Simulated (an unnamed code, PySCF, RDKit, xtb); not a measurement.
# GeH2Cl+: from the formula to a structure, part 2 of 2

Given the formula GeH2Cl+ (charge +1) and nothing else, which arrangement of the atoms is the most stable in the gas at 298.15 K, and what are its properties?

xtb, the unnamed code and PySCF; isolated molecules. The steps go on from the part before.

## (9) Last filter: a higher level

Single points at CCSD(T)/def2-TZVPP on the refined geometries decide the order.

c648a, CCSD(T)/def2-TZVPP:

The input, input.yaml:

```yaml
crystal:
  periodic: [false, false, false]
  atoms:
    - {symbol: Cl, position_ang: [-0.030332, 1.599784, -0.192866]}
    - {symbol: Ge, position_ang: [0.776422, 2.743588, -1.721263]}
    - {symbol: H, position_ang: [0.243333, 4.177692, -1.849428]}
    - {symbol: H, position_ang: [1.837796, 2.058409, -2.593785]}
basis:
  gaussian:
    orbitals: def2-TZVPP
total_charge: 1
correlation:
  method: ccsd_t
  frozen_orbitals: {Cl: 5, H: 0, Ge: 9}
```

Command:

```bash
$ dft run input.yaml --threads 1 --pin off --max-ram 2610MiB --events-out events.jsonl --progress --plain --runs-dir runs
```

The program printed, cut to the lines that bear on the results:

```text
Warning: RAYON_NUM_THREADS=1 ignored (pool sized by the plan → 1); use --threads N
Functional definition: HF
  name "HF"
[...]
719 factors; integrals over basis functions are off by at most 8.7e-4 eV
[...]
mean field -69001.93115987 eV, -2535.7741989363 hartree, gradient 1.0e-6 eV, S^2 0.000000; 0 other end points of the search recorded, 0 dependent functions left out
14 core orbitals not correlated: weight in the atoms' cores, before any rotation towards them, 1.000 or more for the frozen orbitals, at most 0.000 for the correlated occupied ones
reference -69001.93115987 eV, -2535.7741989363 hartree; 11, 11 occupied and 93, 93 virtual orbitals, 719 factors
second order -11.30421117 eV of doubles, -0.00000000 eV of singles
cycle   1  -11.54113919 eV  change   -2.4e-1 eV  update   8.2e-2
[...]
cycle   9  -11.95798499 eV  change    5.5e-6 eV  update   2.0e-5
perturbative correction -0.46951038 eV, -0.0172541883 hartree
Total energy: -69014.35865523 eV, -2536.2309009674 hartree
```

Run time: 21 s. Hardware: 1 thread of Intel Xeon at 2.50GHz (Skylake/Cascade Lake), shared host.

## (10) c019 at CCSD(T)/def2-TZVPP

The input, input.yaml:

```yaml
crystal:
  periodic: [false, false, false]
  atoms:
    - {symbol: Cl, position_ang: [0.736551, -1.211717, -0.320593]}
    - {symbol: Ge, position_ang: [-1.214128, 0.233766, 0.392062]}
    - {symbol: H, position_ang: [1.696843, -0.855044, 0.482598]}
    - {symbol: H, position_ang: [-1.961131, -0.554148, -0.782907]}
basis:
  gaussian: {orbitals: def2-TZVPP}
total_charge: 1
correlation: {method: ccsd_t, frozen_orbitals: {Cl: 5, H: 0, Ge: 9}}
```

Command:

```bash
$ dft run input.yaml --threads 1 --pin off --max-ram 2610MiB --events-out events.jsonl --progress --plain --runs-dir runs
```

The program printed, cut to the lines that bear on the results:

```text
Warning: RAYON_NUM_THREADS=1 ignored (pool sized by the plan → 1); use --threads N
[... 2 set-up lines as earlier in the session ...]
[...]
718 factors; integrals over basis functions are off by at most 8.3e-4 eV
[...]
mean field -69001.33529713 eV, -2535.7523013845 hartree, gradient 2.6e-6 eV, S^2 0.000000; 0 other end points of the search recorded, 0 dependent functions left out
14 core orbitals not correlated: weight in the atoms' cores, before any rotation towards them, 1.000 or more for the frozen orbitals, at most 0.000 for the correlated occupied ones
reference -69001.33529713 eV, -2535.7523013845 hartree; 11, 11 occupied and 93, 93 virtual orbitals, 718 factors
second order -11.20912742 eV of doubles, -0.00000000 eV of singles
cycle   1  -11.57508454 eV  change   -3.7e-1 eV  update   7.9e-2
[...]
cycle   9  -11.99728289 eV  change    1.0e-5 eV  update   2.7e-5
perturbative correction -0.44484562 eV, -0.0163477749 hartree
Total energy: -69013.77742564 eV, -2536.2095411737 hartree
```

It took 17 s on 1 thread of Intel Xeon at 2.50GHz (Skylake/Cascade Lake), shared host.

## (11) Putting it together

Energies in kcal/mol from c648a; G adds the thermal terms to the CCSD(T)/def2-TZVPP energy. The columns left of the relaxed level are at the tight-binding geometries.

| label | SMILES | spin | GFN2-xTB | HF/STO-3G | r2SCAN-D4/def2-SVP | B3LYP/6-31G* | HF/def2-TZVPP | MP2/def2-TZVPP | CCSD(T)/def2-TZVPP | G | share at equilibrium | T1 |
| --- | --- | --- | --- | --- | --- | --- | --- | --- | --- | --- | --- | --- |
| c648a | [Cl][GeH2+] | singlet | 0.0 | 0.0 | 0.0 | 0.0 | 0.0 | 0.0 | 0.0 | 0.0 | 100.0 % | 0.013 |
| c019 | [ClH][GeH] ‡ | singlet | -4.1 | 41.8 | 14.2 | 8.8 | 13.7 | 15.9 | 13.4 | 12.1 | < 0.1 % | 0.010 |

‡ marks the bonded skeleton alone, with all bonds drawn single: no Lewis structure was assigned that passes a check against the bond lengths.

Lowest found: c648a, `[Cl][GeH2+]`, a singlet of point group C2v. Bond lengths: Cl1–Ge2 2.072 Å, Ge2–H3 1.535 Å, Ge2–H4 1.535 Å. Angles: Cl1–Ge2–H3 116.2°, Cl1–Ge2–H4 116.2°, H3–Ge2–H4 127.5°.

```xyz
4

Cl   -0.0303    1.5998   -0.1929
Ge    0.7764    2.7436   -1.7213
H     0.2433    4.1777   -1.8494
H     1.8378    2.0584   -2.5938
```

## (12) Density, orbitals and dipole (PBE0/def2-TZVPD)

The input, input.yaml:

```yaml
crystal:
  periodic: [false, false, false]
  atoms:
    - {symbol: Cl, position_ang: [-0.030332, 1.599784, -0.192866]}
    - {symbol: Ge, position_ang: [0.776422, 2.743588, -1.721263]}
    - {symbol: H, position_ang: [0.243333, 4.177692, -1.849428]}
    - {symbol: H, position_ang: [1.837796, 2.058409, -2.593785]}
basis:
  gaussian: {orbitals: def2-TZVPD}
total_charge: 1
hamiltonian: {xc: {name: PBE0}}
output: {forces: true, orbitals: {seedname: orbitals}}
```

Command:

```bash
$ dft run input.yaml --threads 1 --pin off --max-ram 2610MiB --events-out events.jsonl --progress --plain --runs-dir runs
```

The program printed, cut to the lines that bear on the results:

```text
Warning: RAYON_NUM_THREADS=1 ignored (pool sized by the plan → 1); use --threads N
Functional definition: PBE0
  name "PBE0"
[...]
836 factors; their error is unknown
[...]
mean field -69054.45610924 eV, -2537.7044552232 hartree, gradient 5.2e-5 eV, S^2 0.000000; 0 other end points of the search recorded, 0 dependent functions left out
[...]
reference -69054.45613692 eV, -2537.7044562402 hartree; 25, 25 occupied and 93, 93 virtual orbitals, 836 factors
Total energy: -69054.45613692 eV, -2537.7044562402 hartree
Atom 0 at    -0.030332     1.599784    -0.192866 Å, force     0.242094     0.343284    -0.458726 eV/Å
Atom 1 at     0.776422     2.743588    -1.721263 Å, force    -0.166071    -0.235715     0.314991 eV/Å
Atom 2 at     0.243333     4.177692    -1.849428 Å, force     0.079781    -0.210339     0.016872 eV/Å
Atom 3 at     1.837796     2.058409    -2.593785 Å, force    -0.155805     0.102769     0.126863 eV/Å
Dipole moment:     0.236628     0.335492    -0.448301 e Å
```

It took 4.5 s on 1 thread of Intel Xeon at 2.50GHz (Skylake/Cascade Lake), shared host.

## (13) Frequencies after a tight-binding relaxation (GFN2-xTB)

The input, start.xyz:

```xyz
4
c648a
Cl    -0.030332     1.599784    -0.192866
Ge     0.776422     2.743588    -1.721263
H      0.243333     4.177692    -1.849428
H      1.837796     2.058409    -2.593785
```

Command:

```bash
$ xtb start.xyz --gfn 2 --ohess tight --chrg 1
```

The program printed, cut to the lines that bear on the results:

```text
[...]
         ::                     SUMMARY                     ::
         :::::::::::::::::::::::::::::::::::::::::::::::::::::
         :: total energy              -7.053306158960 Eh    ::
         :: gradient norm              0.000089154417 Eh/a0 ::
         :: HOMO-LUMO gap              4.076955922041 eV    ::
         ::.................................................::
         :: SCC energy                -7.068713474023 Eh    ::
         :: -> isotropic ES            0.102706501567 Eh    ::
         :: -> anisotropic ES         -0.011117155817 Eh    ::
         :: -> anisotropic XC         -0.004375830260 Eh    ::
         :: -> dispersion             -0.001213852340 Eh    ::
         :: repulsion energy           0.015407315064 Eh    ::
         :: add. restraining           0.000000000000 Eh    ::
         :: total charge               1.000000000000 e     ::
         :::::::::::::::::::::::::::::::::::::::::::::::::::::
[...]
          | TOTAL ENERGY               -7.053306158972 Eh   |
          | TOTAL ENTHALPY             -7.035769580744 Eh   |
          | TOTAL FREE ENERGY          -7.065756601088 Eh   |
          | GRADIENT NORM               0.000088902318 Eh/α |
[...]
```

## (14) Electronic excitations (TD-B3LYP/def2-SVPD)

An in-house driver calls PySCF's response routines at TD-B3LYP/def2-SVPD; it has no typed input.

The program printed:

```text
coarse grid: 18680 points
cycle   1  E = -2537.6878747579  dE = -1.891e-01  |g| = 5.829e-01  |ddm| = 2.030e+00
cycle   2  E = -2537.5395944272  dE =  1.483e-01  |g| = 9.810e-01  |ddm| = 1.662e+00
cycle   3  E = -2537.7561379998  dE = -2.165e-01  |g| = 1.439e-01  |ddm| = 1.122e+00
cycle   4  E = -2537.7618314361  dE = -5.693e-03  |g| = 2.421e-02  |ddm| = 2.108e-01
cycle   5  E = -2537.7620082437  dE = -1.768e-04  |g| = 4.055e-03  |ddm| = 3.502e-02
cycle   6  E = -2537.7620136855  dE = -5.442e-06  |g| = 8.316e-04  |ddm| = 6.753e-03
final grid: 35528 points
cycle   7  E = -2537.7619827473  dE = -3.756e-08  |g| = 7.708e-04  |ddm| = 1.733e-03
cycle   8  E = -2537.7619826491  dE =  9.821e-08  |g| = 9.058e-04  |ddm| = 1.793e-03
cycle   9  E = -2537.7619829126  dE = -2.635e-07  |g| = 2.267e-04  |ddm| = 1.221e-03
cycle  10  E = -2537.7619829246  dE = -1.196e-08  |g| = 9.334e-06  |ddm| = 2.385e-04
cycle  11  E = -2537.7619829246  dE = -2.819e-11  |g| = 2.225e-06  |ddm| = 1.200e-05
converged SCF energy = -2537.7619829246

Static polarisability (au): isotropic 36.452, principal 26.363 34.887 48.107

Singlet excitations
state   eV       nm        f      main configurations
  1   4.0739    304.3   0.00000   H->L 1.00
  2   5.5098    225.0   0.05902   H-1->L 0.95
  3   6.3137    196.4   0.00224   H-2->L 1.00
  4   6.3882    194.1   0.00000   H-3->L 1.00
  5   6.4962    190.9   0.02556   H->L+1 0.96
  6   7.0353    176.2   0.01148   H-1->L+1 0.99
  7   8.2612    150.1   0.00015   H->L+2 0.96
  8   8.9586    138.4   0.00494   H-1->L+2 0.99

Triplet excitations (Tamm-Dancoff, eV): 3.8473 4.2734 5.7209
```

The roots found:

| excited state | energy (eV) | strength |
| --- | --- | --- |
| 1 | 4.074 | 0.0000 |
| 2 | 5.510 | 0.0590 |
| 3 | 6.314 | 0.0022 |
| 4 | 6.388 | 0.0000 |
| 5 | 6.496 | 0.0256 |
| 6 | 7.035 | 0.0115 |
| 7 | 8.261 | 0.0001 |
| 8 | 8.959 | 0.0049 |

## (15) NMR shieldings (GIAO PBE0/pcSseg-1)

An in-house driver calls PySCF's response routines at GIAO PBE0/pcSseg-1; it has no typed input.

The program printed:

```text
coarse grid: 18680 points
cycle   1  E = -2537.3407548105  dE = -2.509e-01  |g| = 9.744e-01  |ddm| = 1.962e+00
cycle   2  E = -2537.1960491267  dE =  1.447e-01  |g| = 1.257e+00  |ddm| = 1.590e+00
cycle   3  E = -2537.4324088676  dE = -2.364e-01  |g| = 2.014e-01  |ddm| = 1.096e+00
cycle   4  E = -2537.4434395355  dE = -1.103e-02  |g| = 4.962e-02  |ddm| = 2.545e-01
cycle   5  E = -2537.4439318357  dE = -4.923e-04  |g| = 3.431e-03  |ddm| = 4.471e-02
cycle   6  E = -2537.4439345521  dE = -2.716e-06  |g| = 1.653e-03  |ddm| = 5.887e-03
final grid: 35528 points
cycle   7  E = -2537.4439512814  dE =  2.670e-08  |g| = 1.883e-03  |ddm| = 3.692e-03
cycle   8  E = -2537.4439506662  dE =  6.151e-07  |g| = 2.631e-03  |ddm| = 4.199e-03
cycle   9  E = -2537.4439521572  dE = -1.491e-06  |g| = 2.658e-04  |ddm| = 2.396e-03
cycle  10  E = -2537.4439521723  dE = -1.511e-08  |g| = 1.894e-05  |ddm| = 2.464e-04
cycle  11  E = -2537.4439521723  dE = -8.322e-11  |g| = 4.640e-06  |ddm| = 2.227e-05
converged SCF energy = -2537.4439521723

GIAO shielding tensors (ppm)
atom      isotropic    diamagn.    paramagn.     s11        s22        s33       span
  0 Cl     440.081    1148.108    -708.027    -79.093    458.475    940.860   1019.953
  1 Ge     735.409    2755.501   -2020.093    508.061    517.356   1180.809    672.748
  2 H       22.022      22.831      -0.809     16.876     17.066     32.124     15.248
  3 H       22.022      23.974      -1.953     16.876     17.066     32.124     15.248
```

Isotropic shieldings, averaged over atoms that the bond graph makes equivalent (absolute, not shifts):

| atoms | shielding (ppm) |
| --- | --- |
| Cl1 | 440.1 |
| Ge2 | 735.4 |
| H3, H4 | 22.02 |

## (16) One electron fewer at the same geometry (PBE0/def2-TZVPD)

Changes to input.yaml since step 12:

```diff
@@ -8,5 +8,9 @@
 basis:
-  gaussian: {orbitals: def2-TZVPD}
-total_charge: 1
-hamiltonian: {xc: {name: PBE0}}
-output: {forces: true, orbitals: {seedname: orbitals}}
+  gaussian:
+    orbitals: def2-TZVPD
+total_charge: 2
+magnetization:
+  spin_polarized: true
+  initial_magnetization: 1
+hamiltonian:
+  xc: {name: PBE0}
```

Command:

```bash
$ dft run input.yaml --threads 1 --pin off --max-ram 2610MiB --events-out events.jsonl --progress --plain --runs-dir runs
```

The program printed, cut to the lines that bear on the results:

```text
Warning: RAYON_NUM_THREADS=1 ignored (pool sized by the plan → 1); use --threads N
[... 2 set-up lines as earlier in the session ...]
[...]
836 factors; their error is unknown
[...]
mean field -69036.47141498 eV, -2537.0435298995 hartree, gradient 3.7e-5 eV, S^2 0.756766; 2 other end points of the search recorded, 0 dependent functions left out
reference -69036.47143767 eV, -2537.0435307333 hartree; 25, 24 occupied and 93, 94 virtual orbitals, 836 factors
Total energy: -69036.47143767 eV, -2537.0435307333 hartree
```

It took 15 s on 1 thread of Intel Xeon at 2.50GHz (Skylake/Cascade Lake), shared host.

Difference from the parent: 17.98 eV.

## (17) One electron more at the same geometry (PBE0/def2-TZVPD)

The input, input.yaml:

```yaml
crystal:
  periodic: [false, false, false]
  atoms:
    - symbol: Cl
      position_ang: [-0.030332, 1.599784, -0.192866]
    - symbol: Ge
      position_ang: [0.776422, 2.743588, -1.721263]
    - symbol: H
      position_ang: [0.243333, 4.177692, -1.849428]
    - symbol: H
      position_ang: [1.837796, 2.058409, -2.593785]
basis:
  gaussian: {orbitals: def2-TZVPD}
magnetization: {spin_polarized: true, initial_magnetization: 1}
hamiltonian: {xc: pbe0}
scf: {lower_state_search: off}
```

Command:

```bash
$ dft run input.yaml --threads 1 --pin off --max-ram 2610MiB --events-out events.jsonl --progress --plain --runs-dir runs
```

The program printed, cut to the lines that bear on the results:

```text
Warning: RAYON_NUM_THREADS=1 ignored (pool sized by the plan → 1); use --threads N
[... 2 set-up lines as earlier in the session ...]
[...]
836 factors; their error is unknown
[...]
mean field -69061.91378071 eV, -2537.9785195945 hartree, gradient 2.1e-6 eV, S^2 0.755704; 0 other end points of the search recorded, 0 dependent functions left out
reference -69061.91381674 eV, -2537.9785209186 hartree; 26, 25 occupied and 92, 93 virtual orbitals, 836 factors
Total energy: -69061.91381674 eV, -2537.9785209186 hartree
Checks for a lower state left out: stability, starts, cluster_reference, orbital_swaps, neighbouring_geometries, increment
```

Wall time 6.6 s (1 thread of Intel Xeon at 2.50GHz (Skylake/Cascade Lake), shared host).

Parent less the species with the added electron: 7.46 eV.

## (18) The triplet at the same geometry (PBE0/def2-TZVPD)

The input, input.yaml:

```yaml
basis:
  gaussian:
    orbitals: def2-TZVPD
crystal:
  periodic: [false, false, false]
  atoms:
    - {symbol: Cl, position_ang: [-0.030332, 1.599784, -0.192866]}
    - {symbol: Ge, position_ang: [0.776422, 2.743588, -1.721263]}
    - {symbol: H, position_ang: [0.243333, 4.177692, -1.849428]}
    - {symbol: H, position_ang: [1.837796, 2.058409, -2.593785]}
total_charge: 1
magnetization:
  spin_polarized: true
  initial_magnetization: 2
hamiltonian:
  xc: {name: PBE0}
```

Command:

```bash
$ dft run input.yaml --threads 1 --pin off --max-ram 2610MiB --events-out events.jsonl --progress --plain --runs-dir runs
```

The program printed, cut to the lines that bear on the results:

```text
Warning: RAYON_NUM_THREADS=1 ignored (pool sized by the plan → 1); use --threads N
[... 2 set-up lines as earlier in the session ...]
[...]
836 factors; their error is unknown
[...]
mean field -69050.27955376 eV, -2537.5509696402 hartree, gradient 2.3e-5 eV, S^2 2.006229; 2 other end points of the search recorded, 0 dependent functions left out
reference -69050.27958793 eV, -2537.5509708958 hartree; 26, 24 occupied and 92, 94 virtual orbitals, 836 factors
Total energy: -69050.27958793 eV, -2537.5509708958 hartree
```

Run time: 17 s. Hardware: 1 thread of Intel Xeon at 2.50GHz (Skylake/Cascade Lake), shared host.

It lies 4.18 eV above the singlet.

## (19) Stability of the closed-shell solution (PBE0/def2-SVP)

The input, mol.xyz:

```xyz
4

Cl    -0.030332     1.599784    -0.192866
Ge     0.776422     2.743588    -1.721263
H      0.243333     4.177692    -1.849428
H      1.837796     2.058409    -2.593785
```

The input, run.py:

```python
from pyscf import gto, dft

mol = gto.M(
    atom='mol.xyz',
    charge=1,
    basis='def2-svp',
    max_memory=1860,
    verbose=3,
)

ks = dft.RKS(mol)
ks.xc = 'pbe0'
ks = ks.density_fit(auxbasis='def2-universal-jkfit')
ks.grids.level = 3
ks.max_cycle = 100
ks.kernel()
if not ks.converged:
    ks = ks.newton().run(ks.mo_coeff, ks.mo_occ)

e_tot = ks.e_tot
print('E(%s) = %.9f' % ('PBE0', e_tot))
mo_i, mo_e, stable_i, stable_e = ks.stability(internal=True, external=True, return_status=True)
print('stable: internal', stable_i, 'external', stable_e)
```

Command:

```bash
$ OMP_NUM_THREADS=1 python run.py
```

The program printed:

```text
converged SCF energy = -2537.28020264345
E(PBE0) = -2537.280202643
<class 'pyscf.df.df_jk.DFRKS'> wavefunction is stable in the internal stability analysis
<class 'pyscf.df.df_jk.DFRKS'> wavefunction is stable in the real -> complex stability analysis
<class 'pyscf.df.df_jk.DFRKS'> wavefunction is stable in the RHF/RKS -> UHF/UKS stability analysis
stable: internal True external True
```

## (20) Outcome

The summary covers parts 1 to 2.

```
                                               quantity                                                                  value
                                 lowest structure found                                              [Cl][GeH2+], singlet, C2v
                                          next finalist                       [ClH][GeH] ‡, singlet, 12.1 kcal/mol higher in G
              share at equilibrium, among the finalists                                                                100.0 %
                                                 funnel  7 starts, 4 minima at GFN2-xTB, 5 screening runs, 3 relaxed, 2 ranked
harmonic wavenumbers, lowest and highest (B3LYP/6-31G*)                                                      499 and 2218 cm⁻¹
                    rotational constants, same geometry                                             4.408, 0.1591, 0.1535 cm⁻¹
                          HOMO energy (PBE0/def2-TZVPD)                                                              -15.45 eV
                          LUMO energy (PBE0/def2-TZVPD)                                                               -9.56 eV
                        HOMO–LUMO gap (PBE0/def2-TZVPD)                                                                5.89 eV
                 lowest excitation (TD-B3LYP/def2-SVPD)                                                    4.07 eV (f = 0.000)
           strongest of the states computed, same level                                                    5.51 eV (f = 0.059)
    lowest triplet excitation, same level, Tamm-Dancoff                                                                3.85 eV
                             vertical ionisation energy                                                               17.98 eV
         vertical recombination energy (electron added)                                                                7.46 eV
                          vertical triplet less singlet                                                               +4.18 eV
```

**Reading.** `[Cl][GeH2+]` comes out lowest. Among the finalists first place is clear (12.1 kcal/mol); structures outside the list aren't covered. HF/STO-3G, r2SCAN-D4/def2-SVP, B3LYP/6-31G*, HF/def2-TZVPP and MP2/def2-TZVPP already put its bonding pattern lowest among the structures in one piece; GFN2-xTB favours the singlet [ClH][GeH] ‡. One minimum inside the window was never screened. The search is not exhaustive (a finite list of starts, one conformer a finalist), so a lower isomer can't be ruled out.

‡ marks the bonded skeleton alone, with all bonds drawn single: no Lewis structure was assigned that passes a check against the bond lengths.
